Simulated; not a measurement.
# C3H7I: levels of theory, part 2 of 2

Aim: for C3H7I, compare levels of theory; the runs are relaxing the atoms, harmonic vibrations and single point.

DFT B3LYP+D3(BJ), Gaussian basis def2-TZVP, and further levels as typed in the inputs.

## 12. Single point: wB97X-V, Gaussian basis def2-TZVP

It takes the final geometry of step 2.

Input file input.yaml:

```yaml
crystal:
  periodic: [false, false, false]
  atoms:
    - { symbol: C, position_ang: [-1.21754213, 0.4989519, 0.02309924] }
    - { symbol: C, position_ang: [-0.15789301, -0.52709121, -0.35959981] }
    - { symbol: C, position_ang: [1.18344288, -0.32976815, 0.31699246] }
    - { symbol: I, position_ang: [2.19555588, 1.50411808, -0.29598473] }
    - { symbol: H, position_ang: [-1.37377987, 0.51577906, 1.10427275] }
    - { symbol: H, position_ang: [-2.17191583, 0.26531435, -0.45047483] }
    - { symbol: H, position_ang: [-0.92297229, 1.50195531, -0.28758212] }
    - { symbol: H, position_ang: [-0.02209806, -0.5460249, -1.44322689] }
    - { symbol: H, position_ang: [-0.50232167, -1.52890201, -0.07390589] }
    - { symbol: H, position_ang: [1.09663863, -0.24127529, 1.3968125] }
    - { symbol: H, position_ang: [1.89287548, -1.11305714, 0.06959731] }
basis:
  gaussian: { orbitals: def2-TZVP }
hamiltonian:
  xc: { name: wB97X-V }
```

Command:

```console
dft run input.yaml --threads 4 --pin off --max-ram 16384MiB --backend cpu --events-out ev --progress --plain --runs-dir out
```

The program printed, cut to the lines that bear on the results:

```text
Warning: RAYON_NUM_THREADS=4 ignored (pool sized by the plan → 4); use --threads N
[...]
Functional definition: wB97X-V
[...]
      + integral(e_c_pw_opposite_spin*poly(b97_u_opposite, cos0, cos1)) + vv10(b, c)
1237 factors; their error is unknown
336 factors; integrals over basis functions are off by at most 3.4e-5 eV
[...]
mean field -11326.55165556 eV, -416.2430959292 hartree, gradient 2.0e-5 eV, S^2 0.000000; 0 other end points of the search recorded, 0 dependent functions left out
reference -11326.55165364 eV, -416.2430958590 hartree; 25, 25 occupied and 160, 160 virtual orbitals, 1237 factors
Total energy: -11326.55165364 eV, -416.2430958590 hartree
```

Run time: 3.5 s. Hardware: 4 threads of Intel Xeon Platinum 8488C (Sapphire Rapids), shared host; peak memory 0.45 GiB.

## 13. Single point: B3LYP, Gaussian basis def2-SVP

It takes the final geometry of step 2.

input.yaml, as its differences from that of step 12:

```diff
@@ -15,4 +15,4 @@
 basis:
-  gaussian: { orbitals: def2-TZVP }
+  gaussian: { orbitals: def2-SVP }
 hamiltonian:
-  xc: { name: wB97X-V }
+  xc: { name: B3LYP }
```

Command:

```console
dft run input.yaml --threads 4 --pin off --max-ram 16384MiB --backend cpu --events-out ev --progress --plain --runs-dir out
```

The program printed, cut to the lines that bear on the results:

```text
Warning: RAYON_NUM_THREADS=4 ignored (pool sized by the plan → 4); use --threads N
[... 7 set-up lines as earlier in the session ...]
1232 factors; their error is unknown
mean field evaluation 1: about -11318.6418 eV, gradient 5.5e1 eV
mean field evaluation 2: about -11310.8746 eV, gradient 7.5e1 eV
mean field evaluation 4: about -11326.5056 eV, gradient 4.3e0 eV
mean field evaluation 8: about -11326.5567 eV, gradient 4.5e-2 eV
mean field evaluation 16: about -11326.6378 eV, gradient 1.9e-5 eV
mean field -11326.63783136 eV, -416.2462628317 hartree, gradient 1.9e-5 eV, S^2 0.000000; 0 other end points of the search recorded, 0 dependent functions left out
reference -11326.63806276 eV, -416.2462713353 hartree; 25, 25 occupied and 78, 78 virtual orbitals, 1232 factors
Total energy: -11326.63806276 eV, -416.2462713353 hartree
```

Run time: 0.68 s. Hardware: 4 threads of Intel Xeon Platinum 8488C (Sapphire Rapids), shared host; peak memory 0.21 GiB.

## 14. Single point: MP2 on Hartree-Fock, Gaussian basis cc-pVTZ-PP-on-I, cc-pVTZ

It takes the final geometry of step 2.

input.yaml, as its differences from that of step 13:

```diff
@@ -15,4 +15,6 @@
 basis:
-  gaussian: { orbitals: def2-SVP }
+  gaussian: { orbitals: cc-pVTZ-PP-on-I_cc-pVTZ.json }
 hamiltonian:
-  xc: { name: B3LYP }
+  xc: hf
+correlation:
+  method: mp2
```

Command:

```console
dft run input.yaml --threads 4 --pin off --max-ram 16384MiB --backend cpu --events-out ev --progress --plain --runs-dir out
```

The program printed:

```text
Warning: RAYON_NUM_THREADS=4 ignored (pool sized by the plan → 4); use --threads N
[... 4 set-up lines as earlier in the session ...]
1358 factors; integrals over basis functions are off by at most 1.1e-3 eV
mean field evaluation 1: about -11219.1142 eV, gradient 2.9e1 eV
mean field evaluation 2: about -11219.2531 eV, gradient 2.9e1 eV
mean field evaluation 4: about -11221.5729 eV, gradient 3.5e0 eV
mean field evaluation 8: about -11221.6132 eV, gradient 2.3e-1 eV
mean field -11221.61340027 eV, -412.3866861772 hartree, gradient 1.6e-6 eV, S^2 0.000000; 0 other end points of the search recorded, 0 dependent functions left out
7 core orbitals not correlated: weight in the atoms' cores, before any rotation towards them, 1.000 or more for the frozen orbitals, at most 0.000 for the correlated occupied ones
reference -11221.61340027 eV, -412.3866861772 hartree; 18, 18 occupied and 202, 202 virtual orbitals, 1358 factors
second order -20.15999455 eV of doubles, -0.00000000 eV of singles
Total energy: -11241.77339482 eV, -413.1275523119 hartree
```

Wall time 2.1 s (4 threads of Intel Xeon Platinum 8488C (Sapphire Rapids), shared host); peak memory 0.56 GiB.

## 15. Single point: CCSD(T) on Hartree-Fock, Gaussian basis cc-pVTZ-PP-on-I, cc-pVTZ

It takes the final geometry of step 2.

input.yaml, as its differences from that of step 14:

```diff
@@ -19,2 +19,2 @@
 correlation:
-  method: mp2
+  method: ccsd_t
```

Command:

```console
dft run input.yaml --threads 4 --pin off --max-ram 16384MiB --backend cpu --events-out ev --progress --plain --runs-dir out
```

The program printed, cut to the lines that bear on the results:

```text
Warning: RAYON_NUM_THREADS=4 ignored (pool sized by the plan → 4); use --threads N
[...]
[... 1 set-up line as earlier in the session ...]
[...]
1358 factors; integrals over basis functions are off by at most 1.1e-3 eV
[...]
mean field -11221.61340027 eV, -412.3866861772 hartree, gradient 1.6e-6 eV, S^2 0.000000; 0 other end points of the search recorded, 0 dependent functions left out
7 core orbitals not correlated: weight in the atoms' cores, before any rotation towards them, 1.000 or more for the frozen orbitals, at most 0.000 for the correlated occupied ones
reference -11221.61340027 eV, -412.3866861772 hartree; 18, 18 occupied and 202, 202 virtual orbitals, 1358 factors
second order -20.15999455 eV of doubles, -0.00000000 eV of singles
cycle   1  -20.73454786 eV  change   -5.7e-1 eV  update   9.1e-2
[...]
cycle   8  -21.30301159 eV  change   -1.8e-5 eV  update   3.2e-5
[...]
perturbative correction -0.84147046 eV, -0.0309234689 hartree
Total energy: -11243.75788231 eV, -413.2004808822 hartree
```

Wall time 74 s (4 threads of Intel Xeon Platinum 8488C (Sapphire Rapids), shared host); peak memory 4.3 GiB.

## 16. Results

The summary covers parts 1 to 2.

```
step                                                             level  energy above the lowest (eV)  charge  2S+1 typed  ⟨S²⟩  dipole (D)     time
   2                            B3LYP+D3(BJ), Gaussian basis def2-TZVP                         0.000       0           1  0.00        2.12     34 s
   3                            B3LYP+D3(BJ), Gaussian basis def2-TZVP                         0.000       0           1  0.00        2.12  2.1 min
   5                            Hartree-Fock, Gaussian basis def2-TZVP                           n/a       0           1  0.00         n/a   0.96 s
   6                                     LDA, Gaussian basis def2-TZVP                           n/a       0           1  0.00         n/a   0.64 s
   7                                     PBE, Gaussian basis def2-TZVP                           n/a       0           1  0.00         n/a   0.99 s
   8                                  r2SCAN, Gaussian basis def2-TZVP                           n/a       0           1  0.00         n/a    1.7 s
   9                                   B3LYP, Gaussian basis def2-TZVP                           n/a       0           1  0.00         n/a    1.2 s
  10                            B3LYP+D3(BJ), Gaussian basis def2-TZVP                         0.000       0           1  0.00         n/a    1.2 s
  11                                    PBE0, Gaussian basis def2-TZVP                           n/a       0           1  0.00         n/a    1.2 s
  12                                 wB97X-V, Gaussian basis def2-TZVP                           n/a       0           1  0.00         n/a    3.5 s
  13                                    B3LYP, Gaussian basis def2-SVP                           n/a       0           1  0.00         n/a   0.68 s
  14      MP2 on Hartree-Fock, Gaussian basis cc-pVTZ-PP-on-I, cc-pVTZ                           n/a       0           1  0.00         n/a    2.1 s
  15  CCSD(T) on Hartree-Fock, Gaussian basis cc-pVTZ-PP-on-I, cc-pVTZ                           n/a       0           1  0.00         n/a     74 s
```

Energies compare only among runs of one formula, size, charge, level and basis; each such set counts from its lowest member.

| quantity | value |
| --- | --- |
| harmonic frequencies (step 3) | 122 to 3161 cm⁻¹ |
| zero-point energy (step 3) | 2.554 eV |

What this shows: In step 3 all modes are real: a minimum.
